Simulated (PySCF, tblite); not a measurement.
# C2H4ClF: metal-cation adducts, NMR shifts, part 2 of 4

tblite 0.8.0 and PySCF 2.14.0. Atoms count from 0. Earlier steps stand in the parts before.

### Step 12. Optimising the geometry with GFN2-xTB

This step treats C₂H₄ClFK+, `FCCCl.[K+]`.

The job: settings as JSON, then the geometry in Å.

```
{"job": {"kind": "relax", "xc": "GFN2-xTB", "basis": "xTB"}, "charge": 1, "multiplicity": 1}
F     -1.480100    -0.994400     0.246000
C     -0.768900     0.160100     0.049800
C      0.714800    -0.238400    -0.068500
Cl     1.678500     1.248900    -0.319200
H     -1.112200     0.672900    -0.819300
H     -0.907300     0.813800     0.933200
H      0.845500    -0.878500    -0.953000
H      1.065200    -0.742400     0.832400
K     -3.309300    -3.028100     0.267100
```

What it wrote:

```text
step      E/eV     max force
  0    -419.93566    1.952
  1    -419.98405    0.360
  2    -419.98924    0.235
  3    -419.99296    0.195
  4    -419.99617    0.250
  5    -419.99933    0.194
  6    -420.00112    0.134
  7    -420.00237    0.134
  8    -420.00398    0.138
  9    -420.00661    0.195
 10    -420.01044    0.223
 11    -420.01544    0.255
 12    -420.02145    0.302
 13    -420.02873    0.354
 14    -420.03659    0.314
 15    -420.04391    0.299
 16    -420.04863    0.165
 17    -420.05042    0.109
 18    -420.05122    0.083
 19    -420.05168    0.083
 20    -420.05207    0.066
 21    -420.05253    0.055
 22    -420.05280    0.057
 23    -420.05309    0.049
 24    -420.05329    0.053
 25    -420.05349    0.051
 26    -420.05364    0.035
 27    -420.05373    0.023
 28    -420.05378    0.019
 29    -420.05382    0.022
 30    -420.05387    0.022
 31    -420.05390    0.015
 32    -420.05393    0.013
 33    -420.05395    0.014
 34    -420.05400    0.024
 35    -420.05409    0.037
 36    -420.05427    0.058
 37    -420.05455    0.074
 38    -420.05491    0.071
 39    -420.05533    0.058
 40    -420.05578    0.086
 41    -420.05617    0.077
 42    -420.05642    0.040
 43    -420.05653    0.032
 44    -420.05661    0.030
 45    -420.05672    0.047
 46    -420.05686    0.047
 47    -420.05696    0.026
 48    -420.05699    0.007
```

Relaxation path: (not every step is listed)

| step | energy from step 0 (eV) | largest force (eV/Å) |
| --- | --- | --- |
| 0 | 0.0000 | 1.9517 |
| 1 | -0.0484 | 0.3598 |
| 2 | -0.0536 | 0.2352 |
| 3 | -0.0573 | 0.1946 |
| 4 | -0.0605 | 0.2504 |
| 5 | -0.0637 | 0.1943 |
| 6 | -0.0655 | 0.1338 |
| 7 | -0.0667 | 0.1345 |
| 8 | -0.0683 | 0.1380 |
| 11 | -0.0798 | 0.2547 |
| 14 | -0.1009 | 0.3143 |
| 17 | -0.1148 | 0.1092 |
| 20 | -0.1164 | 0.0660 |
| 23 | -0.1174 | 0.0485 |
| 26 | -0.1180 | 0.0347 |
| 29 | -0.1182 | 0.0220 |
| 32 | -0.1183 | 0.0128 |
| 35 | -0.1184 | 0.0366 |
| 38 | -0.1193 | 0.0715 |
| 41 | -0.1205 | 0.0769 |
| 43 | -0.1209 | 0.0324 |
| 44 | -0.1209 | 0.0304 |
| 45 | -0.1211 | 0.0470 |
| 46 | -0.1212 | 0.0468 |
| 47 | -0.1213 | 0.0264 |
| 48 | -0.1213 | 0.0068 |

Close pairs (by a distance rule), those that changed most:

| bond | before (Å) | after (Å) | change (Å) |
| --- | --- | --- | --- |
| F0–K8 | 2.735 | 2.248 | -0.488 |
| F0–C1 | 1.370 | 1.415 | +0.045 |
| C1–C2 | 1.541 | 1.514 | -0.027 |
| C1–H4 | 1.066 | 1.091 | +0.025 |
| C1–H5 | 1.108 | 1.091 | -0.017 |
| C2–H6 | 1.100 | 1.092 | -0.007 |
| C2–Cl3 | 1.790 | 1.786 | -0.004 |
| C2–H7 | 1.090 | 1.092 | +0.002 |

The final coordinates are the input of the step that follows.

### Step 13. Vibrational analysis with GFN2-xTB

The job: settings as JSON, then the geometry in Å.

```
{"job": {"kind": "ir", "xc": "GFN2-xTB", "basis": "xTB"}, "charge": 1, "multiplicity": 1}
F     -1.646168    -0.932747     0.181659
C     -0.792941     0.188066     0.050430
C      0.636995    -0.293392    -0.074230
Cl     1.688612     1.137182    -0.268753
H     -1.122714     0.719989    -0.843424
H     -0.942092     0.793017     0.945903
H      0.761476    -0.925092    -0.956750
H      0.954865    -0.822429     0.826503
K     -2.811663    -2.850707     0.307089
```

What it wrote:

```text
mode    cm-1     km/mol
  1      20.5      1.32
  2      28.6      6.52
  3     108.2     18.91
  4     124.3      5.80
  5     233.5     12.79
  6     371.9     11.61
  7     760.3     11.97
  8     796.5      3.77
  9     917.3     41.79
 10     998.9      2.78
 11    1065.7      9.33
 12    1126.8      3.76
 13    1198.0      0.12
 14    1210.3      0.22
 15    1283.5      0.32
 16    1414.2     11.07
 17    1422.8      0.36
 18    2940.3      2.43
 19    2948.3      0.85
 20    2980.3     18.80
 21    2991.4      1.33
ZPE 149.184  H(298)-E 170.658  G(298)-E 62.515 kJ/mol  S 362.71 J/(mol K)
```

The strongest bands and the atoms that carry them (share of the mass-weighted mode):

```csv
cm⁻¹,km/mol,atoms
108,18.9,"F0 42 %, C1 22 %"
234,12.8,"C2 26 %, F0 23 %, C1 21 %, Cl3 16 %"
372,11.6,"F0 51 %, Cl3 30 %, C1 14 %"
760,12.0,"C2 66 %, Cl3 19 %"
917,41.8,"C1 56 %, F0 37 %"
1066,9.3,"C2 41 %, C1 40 %"
1414,11.1,"H4 37 %, H5 37 %"
2980,18.8,"H4 58 %, H5 35 %"
```

### Step 14. Optimising the geometry at PBE0-D3(BJ)/def2-SVP

This step treats C₂H₄ClFK+, `FCCCl.[K+]`.

The job, as its differences from that of step 13:

```diff
@@ -1,2 +1,2 @@
-{"job": {"kind": "ir", "xc": "GFN2-xTB", "basis": "xTB"}, "charge": 1, "multiplicity": 1}
+{"job": {"xc": "PBE0", "basis": "def2-SVP", "d3": "d3bj", "grid": 1, "kind": "geom"}, "charge": 1, "multiplicity": 1}
 F     -1.646168    -0.932747     0.181659
```

What it wrote:

```text
step   0  E = -1237.55858229  max force = 0.017278
step   1  E = -1237.56308282  max force = 0.003766
step   2  E = -1237.56315218  max force = 0.001991
step   3  E = -1237.56312153  max force = 0.005402
step   4  E = -1237.56308652  max force = 0.005250
step   5  E = -1237.56313061  max force = 0.002388
step   6  E = -1237.56314219  max force = 0.001075
step   7  E = -1237.56314441  max force = 0.000995
step   8  E = -1237.56314601  max force = 0.000889
step   9  E = -1237.56314689  max force = 0.000831
step  10  E = -1237.56314775  max force = 0.000783
step  11  E = -1237.56314862  max force = 0.000763
step  12  E = -1237.56314948  max force = 0.000738
step  13  E = -1237.56315043  max force = 0.000713
step  14  E = -1237.56315142  max force = 0.000700
step  15  E = -1237.56315242  max force = 0.000690
step  16  E = -1237.56315351  max force = 0.000680
step  17  E = -1237.56315464  max force = 0.000671
step  18  E = -1237.56315581  max force = 0.000662
step  19  E = -1237.56315706  max force = 0.000655
step  20  E = -1237.56315836  max force = 0.000647
step  21  E = -1237.56315973  max force = 0.000641
step  22  E = -1237.56316115  max force = 0.000635
step  23  E = -1237.56316265  max force = 0.000630
step  24  E = -1237.56316420  max force = 0.000625
step  25  E = -1237.56316597  max force = 0.000620
step  26  E = -1237.56316779  max force = 0.000616
step  27  E = -1237.56316969  max force = 0.000613
step  28  E = -1237.56317162  max force = 0.000609
step  29  E = -1237.56317362  max force = 0.000606
step  30  E = -1237.56317566  max force = 0.000603
step  31  E = -1237.56317776  max force = 0.000606
step  32  E = -1237.56318052  max force = 0.000619
step  33  E = -1237.56318415  max force = 0.000634
step  34  E = -1237.56318911  max force = 0.000610
step  35  E = -1237.56319315  max force = 0.000589
step  36  E = -1237.56319712  max force = 0.000584
step  37  E = -1237.56320085  max force = 0.000581
step  38  E = -1237.56320427  max force = 0.000575
step  39  E = -1237.56320714  max force = 0.000565
step  40  E = -1237.56320950  max force = 0.000563
step  41  E = -1237.56321144  max force = 0.000561
step  42  E = -1237.56321376  max force = 0.000560
step  43  E = -1237.56321607  max force = 0.000551
step  44  E = -1237.56321837  max force = 0.000552
step  45  E = -1237.56322065  max force = 0.000552
optimisation not converged
```

It took 2.7 min on 1 thread of Arm Neoverse V1, shared host.

Step by step: (not every step is listed)

| step | energy from step 0 (eV) | largest force component (eV/Å) |
| --- | --- | --- |
| 0 | 0.0000 | 0.8885 |
| 1 | -0.1225 | 0.1937 |
| 2 | -0.1244 | 0.1024 |
| 3 | -0.1235 | 0.2778 |
| 4 | -0.1226 | 0.2700 |
| 5 | -0.1238 | 0.1228 |
| 6 | -0.1241 | 0.0553 |
| 7 | -0.1241 | 0.0512 |
| 8 | -0.1242 | 0.0457 |
| 11 | -0.1243 | 0.0392 |
| 14 | -0.1243 | 0.0360 |
| 17 | -0.1244 | 0.0345 |
| 20 | -0.1245 | 0.0333 |
| 23 | -0.1246 | 0.0324 |
| 26 | -0.1248 | 0.0317 |
| 29 | -0.1249 | 0.0312 |
| 32 | -0.1251 | 0.0318 |
| 35 | -0.1255 | 0.0303 |
| 38 | -0.1258 | 0.0296 |
| 40 | -0.1259 | 0.0290 |
| 41 | -0.1260 | 0.0288 |
| 42 | -0.1260 | 0.0288 |
| 43 | -0.1261 | 0.0283 |
| 44 | -0.1262 | 0.0284 |
| 45 | -0.1262 | 0.0284 |

Distances of close pairs at the start and the end, largest changes first:

| bond | before (Å) | after (Å) | change (Å) |
| --- | --- | --- | --- |
| F0–K8 | 2.248 | 2.485 | +0.238 |
| C2–Cl3 | 1.786 | 1.771 | -0.015 |
| C1–H5 | 1.091 | 1.099 | +0.008 |
| C1–C2 | 1.514 | 1.506 | -0.008 |
| C1–H4 | 1.091 | 1.099 | +0.008 |
| C2–H7 | 1.092 | 1.099 | +0.007 |
| C2–H6 | 1.092 | 1.099 | +0.007 |
| F0–C1 | 1.415 | 1.418 | +0.004 |

The end geometry stands in the next job.

The optimisation stopped before it met its thresholds, so this geometry is not quite a stationary point, and what follows inherits that.

| at the end point | value |
| --- | --- |
| point group (found at 0.08 Å tolerance) | C1 |
| rotational constants (GHz, main isotopes) | 25.256, 0.630, 0.619 |

### Step 15. Harmonic vibrations (C₂H₄ClFK+): PBE0-D3(BJ)/def2-SVP

The job: settings as JSON, then the geometry in Å.

```
{"job": {"xc": "PBE0", "basis": "def2-SVP", "d3": "d3bj", "grid": 2, "kind": "hessian"}, "charge": 1, "multiplicity": 1}
F     -1.465114    -1.091048     0.332829
C     -0.775315     0.118749     0.063608
C      0.679750    -0.188619    -0.174568
Cl     1.510541     1.342996    -0.490787
H     -1.245829     0.571297    -0.820422
H     -0.914684     0.771780     0.936205
H      0.811920    -0.845732    -1.045553
H      1.135675    -0.660917     0.706791
K     -3.012576    -3.008187     0.659542
```

What it wrote:

```text
coarse grid: 9776 points
cycle   1  E = -1237.4633743973  dE =  3.739e-01  |g| = 4.403e-01  |ddm| = 2.851e+00
cycle   2  E = -1237.4371797604  dE =  2.619e-02  |g| = 5.988e-01  |ddm| = 8.107e-01
cycle   3  E = -1237.5000547741  dE = -6.288e-02  |g| = 4.743e-02  |ddm| = 4.524e-01
cycle   4  E = -1237.5005041193  dE = -4.493e-04  |g| = 1.231e-02  |ddm| = 6.679e-02
cycle   5  E = -1237.5005383889  dE = -3.427e-05  |g| = 3.542e-03  |ddm| = 1.979e-02
cycle   6  E = -1237.5005413019  dE = -2.913e-06  |g| = 1.054e-03  |ddm| = 4.317e-03
final grid: 79936 points
cycle   7  E = -1237.5631887890  dE = -6.281e-05  |g| = 5.886e-03  |ddm| = 1.621e-02
cycle   8  E = -1237.5631841225  dE =  4.666e-06  |g| = 7.939e-03  |ddm| = 1.024e-02
cycle   9  E = -1237.5631961121  dE = -1.199e-05  |g| = 6.446e-04  |ddm| = 5.519e-03
cycle  10  E = -1237.5631961950  dE = -8.296e-08  |g| = 1.454e-04  |ddm| = 8.571e-04
cycle  11  E = -1237.5631961990  dE = -3.972e-09  |g| = 4.682e-05  |ddm| = 1.502e-04
cycle  12  E = -1237.5631961995  dE = -5.043e-10  |g| = 9.729e-06  |ddm| = 6.585e-05
cycle  13  E = -1237.5631961995  dE = -2.137e-11  |g| = 2.980e-06  |ddm| = 1.407e-05
converged SCF energy = -1237.5631961995

mode    cm-1
  1      41.6
  2      41.8
  3     148.6
  4     153.6
  5     247.9
  6     405.6
  7     802.0
  8     822.2
  9     981.0
 10    1051.7
 11    1111.6
 12    1205.9
 13    1271.0
 14    1288.6
 15    1407.8
 16    1480.2
 17    1489.9
 18    3105.3
 19    3117.7
 20    3176.8
 21    3202.5
ZPE 158.824  H(298)-E 179.460  G(298)-E 74.121 kJ/mol  S 353.31 J/(mol K)
```

Run time: 2.4 min. Hardware: 1 thread of Arm Neoverse V1, shared host; peak memory 1.5 GiB.

Zero-point energy 158.82 kJ/mol (xTB gave 149.18).

### Step 16. Single point (C2H4ClFK+): wB97X-D3(BJ)/def2-TZVP

Geometry: PBE0-D3(BJ)/def2-SVP.

The job, as its differences from that of step 15:

```diff
@@ -1,2 +1,2 @@
-{"job": {"xc": "PBE0", "basis": "def2-SVP", "d3": "d3bj", "grid": 2, "kind": "hessian"}, "charge": 1, "multiplicity": 1}
+{"job": {"kind": "sp", "xc": "wB97X", "basis": "def2-TZVP", "d3": "d3bj", "grid": 2}, "charge": 1, "multiplicity": 1}
 F     -1.465114    -1.091048     0.332829
```

What it wrote:

```text
coarse grid: 9776 points
cycle   1  E = -1238.5032956218  dE =  4.990e-01  |g| = 5.868e-01  |ddm| = 2.052e+00
cycle   2  E = -1238.5117366289  dE = -8.441e-03  |g| = 6.371e-01  |ddm| = 6.449e-01
cycle   3  E = -1238.5767906794  dE = -6.505e-02  |g| = 4.945e-02  |ddm| = 2.792e-01
cycle   4  E = -1238.5772463499  dE = -4.557e-04  |g| = 2.673e-02  |ddm| = 5.273e-02
cycle   5  E = -1238.5773894896  dE = -1.431e-04  |g| = 5.534e-03  |ddm| = 2.020e-02
cycle   6  E = -1238.5773990434  dE = -9.554e-06  |g| = 1.384e-03  |ddm| = 7.326e-03
final grid: 79936 points
cycle   7  E = -1238.5698390315  dE = -1.333e-04  |g| = 6.478e-03  |ddm| = 2.449e-02
cycle   8  E = -1238.5698413928  dE = -2.361e-06  |g| = 4.244e-03  |ddm| = 4.980e-03
cycle   9  E = -1238.5698433955  dE = -2.003e-06  |g| = 1.088e-03  |ddm| = 2.092e-03
cycle  10  E = -1238.5698435559  dE = -1.604e-07  |g| = 2.381e-04  |ddm| = 5.287e-04
cycle  11  E = -1238.5698435681  dE = -1.217e-08  |g| = 4.253e-05  |ddm| = 2.309e-04
cycle  12  E = -1238.5698435689  dE = -8.095e-10  |g| = 1.675e-05  |ddm| = 6.914e-05
converged SCF energy = -1238.5698435689
```

Run time: 8.8 s. Hardware: 1 thread of Arm Neoverse V1, shared host; peak memory 0.77 GiB.

### Step 17. Geometry optimisation with GFN2-xTB

This step treats C₂H₄ClFLi+, `FCCCl.[Li+]`.

The job: settings as JSON, then the geometry in Å.

```
{"job": {"kind": "relax", "xc": "GFN2-xTB", "basis": "xTB"}, "charge": 1, "multiplicity": 1}
F     -1.480100    -0.994400     0.246000
C     -0.768900     0.160100     0.049800
C      0.714800    -0.238400    -0.068500
Cl     1.678500     1.248900    -0.319200
H     -1.112200     0.672900    -0.819300
H     -0.907300     0.813800     0.933200
H      0.845500    -0.878500    -0.953000
H      1.065200    -0.742400     0.832400
Li    -2.783700    -2.441700     0.262200
```

What it wrote:

```text
step      E/eV     max force
  0    -421.28364    2.419
  1    -421.39043    0.903
  2    -421.41410    0.556
  3    -421.43183    0.486
  4    -421.44703    0.492
  5    -421.46077    0.585
  6    -421.47249    0.430
  7    -421.47756    0.179
  8    -421.47883    0.154
  9    -421.48106    0.080
 10    -421.48160    0.073
 11    -421.48235    0.060
 12    -421.48279    0.053
 13    -421.48319    0.053
 14    -421.48345    0.050
 15    -421.48368    0.044
 16    -421.48387    0.039
 17    -421.48408    0.045
 18    -421.48438    0.061
 19    -421.48480    0.064
 20    -421.48526    0.066
 21    -421.48558    0.051
 22    -421.48576    0.043
 23    -421.48590    0.037
 24    -421.48606    0.045
 25    -421.48625    0.044
 26    -421.48640    0.029
 27    -421.48650    0.031
 28    -421.48660    0.030
 29    -421.48674    0.040
 30    -421.48688    0.041
 31    -421.48697    0.028
 32    -421.48703    0.024
 33    -421.48708    0.025
 34    -421.48714    0.028
 35    -421.48718    0.019
 36    -421.48721    0.014
 37    -421.48723    0.016
 38    -421.48728    0.030
 39    -421.48735    0.042
 40    -421.48745    0.039
 41    -421.48754    0.029
 42    -421.48759    0.027
 43    -421.48763    0.025
 44    -421.48767    0.026
 45    -421.48769    0.013
 46    -421.48770    0.005
```

Relaxation path: (not every step is listed)

```
step  energy from step 0 (eV)  largest force (eV/Å)
   0                   0.0000                2.4187
   1                  -0.1068                0.9029
   2                  -0.1305                0.5555
   3                  -0.1482                0.4855
   4                  -0.1634                0.4916
   5                  -0.1771                0.5854
   6                  -0.1889                0.4303
   7                  -0.1939                0.1786
   8                  -0.1952                0.1541
  11                  -0.1987                0.0602
  14                  -0.1998                0.0497
  17                  -0.2004                0.0455
  20                  -0.2016                0.0663
  23                  -0.2023                0.0369
  26                  -0.2028                0.0295
  29                  -0.2031                0.0404
  32                  -0.2034                0.0243
  35                  -0.2035                0.0191
  38                  -0.2036                0.0305
  41                  -0.2039                0.0293
  42                  -0.2040                0.0265
  43                  -0.2040                0.0253
  44                  -0.2040                0.0258
  45                  -0.2040                0.0135
  46                  -0.2041                0.0051
```

Close pairs (by a distance rule), those that changed most:

| bond | before (Å) | after (Å) | change (Å) |
| --- | --- | --- | --- |
| F0–Li8 | 1.948 | 1.711 | -0.237 |
| F0–C1 | 1.370 | 1.448 | +0.078 |
| C1–C2 | 1.541 | 1.512 | -0.029 |
| C1–H4 | 1.066 | 1.091 | +0.025 |
| C1–H5 | 1.108 | 1.090 | -0.017 |
| C2–H6 | 1.100 | 1.091 | -0.008 |
| C2–Cl3 | 1.790 | 1.793 | +0.003 |
| C2–H7 | 1.090 | 1.091 | +0.001 |

The next job starts from the end point, and lists it.

### Step 18. Vibrational analysis with GFN2-xTB

The job: settings as JSON, then the geometry in Å.

```
{"job": {"kind": "ir", "xc": "GFN2-xTB", "basis": "xTB"}, "charge": 1, "multiplicity": 1}
F     -1.616611    -0.964231     0.186427
C     -0.755375     0.191444     0.047448
C      0.680146    -0.265709    -0.077281
Cl     1.677257     1.210363    -0.280499
H     -1.105378     0.706610    -0.847773
H     -0.925322     0.788112     0.944215
H      0.826089    -0.894235    -0.957165
H      1.019832    -0.779509     0.823139
Li    -2.548694    -2.392524     0.324993
```

What it wrote:

```text
mode    cm-1     km/mol
  1      58.8     18.07
  2      84.4     65.08
  3     154.5     65.82
  4     226.6     25.98
  5     340.8     17.02
  6     514.6    124.36
  7     750.4     11.53
  8     793.0      4.92
  9     827.1    265.49
 10     987.9      2.64
 11    1064.4     14.71
 12    1109.3      3.80
 13    1191.9      0.91
 14    1197.1      0.18
 15    1261.8      1.20
 16    1397.0     15.75
 17    1424.0      2.29
 18    2963.8      0.83
 19    2969.0      0.10
 20    2984.1      9.45
 21    2999.6      1.29
ZPE 151.328  H(298)-E 171.013  G(298)-E 71.757 kJ/mol  S 332.90 J/(mol K)
```

Which atoms move in the most intense modes:

| cm⁻¹ | km/mol | atoms |
| --- | --- | --- |
| 59 | 18.1 | Li8 36 %, C2 24 %, Cl3 15 %, C1 11 % |
| 84 | 65.1 | Li8 65 %, F0 15 % |
| 154 | 65.8 | F0 47 %, Li8 19 %, C1 14 % |
| 227 | 26.0 | Cl3 25 %, C2 24 %, C1 18 %, F0 16 % |
| 341 | 17.0 | F0 44 %, Cl3 25 %, Li8 18 % |
| 515 | 124.4 | Li8 67 %, F0 13 %, C1 13 % |
| 827 | 265.5 | C1 56 %, F0 39 % |
| 1397 | 15.8 | H4 43 %, H5 43 % |

### Step 19. Geometry optimisation at PBE0-D3(BJ)/def2-SVP

This step treats C₂H₄ClFLi+, `FCCCl.[Li+]`.

The job, as its differences from that of step 18:

```diff
@@ -1,2 +1,2 @@
-{"job": {"kind": "ir", "xc": "GFN2-xTB", "basis": "xTB"}, "charge": 1, "multiplicity": 1}
+{"job": {"xc": "PBE0", "basis": "def2-SVP", "d3": "d3bj", "grid": 1, "kind": "geom"}, "charge": 1, "multiplicity": 1}
 F     -1.616611    -0.964231     0.186427
```

What it wrote:

```text
step   0  E = -645.34243108  max force = 0.012618
step   1  E = -645.34289500  max force = 0.003593
step   2  E = -645.34315882  max force = 0.001180
step   3  E = -645.34318496  max force = 0.000461
step   4  E = -645.34318809  max force = 0.000342
optimisation converged
```

Wall time 13 s (1 thread of Arm Neoverse V1, shared host).

Relaxation path:

```csv
step,energy from step 0 (eV),largest force component (eV/Å)
0,0.0000,0.6488
1,-0.0126,0.1848
2,-0.0198,0.0607
3,-0.0205,0.0237
4,-0.0206,0.0176
```

Close pairs (by a distance rule), those that changed most:

| bond | before (Å) | after (Å) | change (Å) |
| --- | --- | --- | --- |
| C2–Cl3 | 1.793 | 1.771 | -0.022 |
| F0–Li8 | 1.711 | 1.726 | +0.014 |
| C1–C2 | 1.512 | 1.503 | -0.009 |
| C2–H7 | 1.091 | 1.099 | +0.008 |
| C2–H6 | 1.091 | 1.099 | +0.008 |
| C1–H5 | 1.090 | 1.097 | +0.007 |
| C1–H4 | 1.091 | 1.097 | +0.007 |
| F0–C1 | 1.448 | 1.454 | +0.006 |

The final coordinates are the input of the step that follows.

```
                         at the end point                 value
  point group (found at 0.08 Å tolerance)                    Cs
rotational constants (GHz, main isotopes)  27.793, 1.614, 1.556
```

### Step 20. Harmonic vibrations (C2H4ClFLi+): PBE0-D3(BJ)/def2-SVP

The job: settings as JSON, then the geometry in Å.

```
{"job": {"xc": "PBE0", "basis": "def2-SVP", "d3": "d3bj", "grid": 2, "kind": "hessian"}, "charge": 1, "multiplicity": 1}
F     -1.411727    -1.224753     0.184022
C     -0.795747     0.085704     0.050422
C      0.689489    -0.092481    -0.092568
Cl     1.368716     1.536320    -0.238588
H     -1.256839     0.538146    -0.836416
H     -1.071629     0.633286     0.960213
H      0.945260    -0.665603    -0.994571
H      1.126402    -0.580553     0.789662
Li    -2.363064    -2.656230     0.336695
```

What it wrote:

```text
coarse grid: 8440 points
cycle   1  E = -645.2419872465  dE =  4.368e-01  |g| = 4.584e-01  |ddm| = 2.736e+00
cycle   2  E = -645.2142184733  dE =  2.777e-02  |g| = 6.168e-01  |ddm| = 8.327e-01
cycle   3  E = -645.2825793725  dE = -6.836e-02  |g| = 4.794e-02  |ddm| = 4.551e-01
cycle   4  E = -645.2830272298  dE = -4.479e-04  |g| = 1.518e-02  |ddm| = 6.860e-02
cycle   5  E = -645.2830785250  dE = -5.130e-05  |g| = 3.956e-03  |ddm| = 2.148e-02
cycle   6  E = -645.2830821526  dE = -3.628e-06  |g| = 1.083e-03  |ddm| = 4.311e-03
final grid: 78104 points
cycle   7  E = -645.3431926013  dE = -1.454e-04  |g| = 6.481e-03  |ddm| = 2.384e-02
cycle   8  E = -645.3431932049  dE = -6.036e-07  |g| = 6.345e-03  |ddm| = 1.061e-02
cycle   9  E = -645.3432017409  dE = -8.536e-06  |g| = 9.293e-04  |ddm| = 5.596e-03
cycle  10  E = -645.3432019205  dE = -1.796e-07  |g| = 2.956e-04  |ddm| = 1.363e-03
cycle  11  E = -645.3432019397  dE = -1.922e-08  |g| = 6.505e-05  |ddm| = 3.343e-04
cycle  12  E = -645.3432019406  dE = -8.893e-10  |g| = 1.696e-05  |ddm| = 7.619e-05
cycle  13  E = -645.3432019406  dE = -5.616e-11  |g| = 4.742e-06  |ddm| = 1.929e-05
converged SCF energy = -645.3432019406

mode    cm-1
  1      57.6
  2      64.4
  3     145.8
  4     236.3
  5     349.8
  6     583.1
  7     802.8
  8     819.3
  9     882.5
 10    1046.9
 11    1114.6
 12    1190.7
 13    1268.2
 14    1280.1
 15    1393.3
 16    1478.1
 17    1483.2
 18    3108.7
 19    3139.1
 20    3184.6
 21    3231.4
ZPE 160.661  H(298)-E 180.120  G(298)-E 81.210 kJ/mol  S 331.75 J/(mol K)
```

Run time: 87 s. Hardware: 1 thread of Arm Neoverse V1, shared host; peak memory 1.3 GiB.

Zero-point energy 160.66 kJ/mol (xTB gave 151.33).

(Continued in part 3 of 4.)
